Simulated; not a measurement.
Task: a rigid scan of one bond angle of FH₂ISSi, SMILES F[SiH](S)I, with the program, Python API. Give the script and its output. Use (for the species named): PBE, def2-SVP basis, multiplicity 1.

```yaml
atoms:
  - { symbol: F, position_ang: [-0.1916, -1.5982, 0.7838] }
  - { symbol: Si, position_ang: [0.3639, -0.3829, -0.1348] }
  - { symbol: S, position_ang: [-1.2888, 0.7607, -0.9462] }
  - { symbol: I, position_ang: [1.8148, 1.0912, 1.2579] }
  - { symbol: H, position_ang: [1.1772, -0.9628, -1.2548] }
  - { symbol: H, position_ang: [-1.8334, 1.0280, 0.2479] }
```

`run_bend.py`
```python
'''Bending curve of FH2ISSi.'''

import warnings

import dft as az
from ase import Atoms

BASIS = 'def2-SVP'
XC = 'pbe'
FMAX = 0.02


def main() -> None:
    warnings.simplefilter('ignore', az.DeckWarning)

    atoms = Atoms(['F', 'Si', 'S', 'I', 'H', 'H'], positions=[
        (-0.1916, -1.5982, 0.7838),
        (0.3639, -0.3829, -0.1348),
        (-1.2888, 0.7607, -0.9462),
        (1.8148, 1.0912, 1.2579),
        (1.1772, -0.9628, -1.2548),
        (-1.8334, 1.028, 0.2479),
    ])

    # relax first, so that the scan starts from a minimum
    first = (
        az.Crystal.molecule_from_ase(atoms).calculation()
        .basis(gaussian=BASIS)  # the orbital basis, by name
        .functional(XC)
        .relax(force_tolerance=FMAX, max_steps=80)  # relax until the tolerances are met
    )
    atoms.positions = first.run(threads=1).report['positions_ang']

    rows = []
    for angle in [85, 95, 105, 115, 125, 140, 160]:
        bent = atoms.copy()
        bent.set_angle(1, 2, 5, angle, indices=[5])
        setup = (
            az.Crystal.molecule_from_ase(bent).calculation()
            .basis(gaussian=BASIS)
            .functional(XC)
        )
        rows.append((angle, setup.run(threads=1).report['free_energy_ev']))
    floor = min(e for _, e in rows)
    for angle, e in rows:
        print(f'angle Si1-S2-H5 = {angle:3d} deg   {1000 * (e - floor):9.1f} meV')


if __name__ == '__main__':
    main()
```

Running `python run_bend.py` prints:
```text
angle Si1-S2-H5 =  85 deg        41.1 meV
angle Si1-S2-H5 =  95 deg         0.0 meV
angle Si1-S2-H5 = 105 deg        56.5 meV
angle Si1-S2-H5 = 115 deg       202.2 meV
angle Si1-S2-H5 = 125 deg       424.8 meV
angle Si1-S2-H5 = 140 deg       861.0 meV
angle Si1-S2-H5 = 160 deg      1473.5 meV
```

What to keep in mind:
- The scan is rigid, and the energies are electronic, in a modest basis. The zero is the lowest point of the grid, which needn't be the minimum.
- def2 sets replace the cores of elements past krypton by effective core potentials.
- Timing: 38 s on 1 thread of Intel(R) Xeon(R) Platinum 8259CL CPU @ 2.50GHz (Skylake/Cascade Lake), on a shared host, peak memory 0.22 GiB.

(A comment or docstring line of the script was reworded after the run, the code is as it ran.)
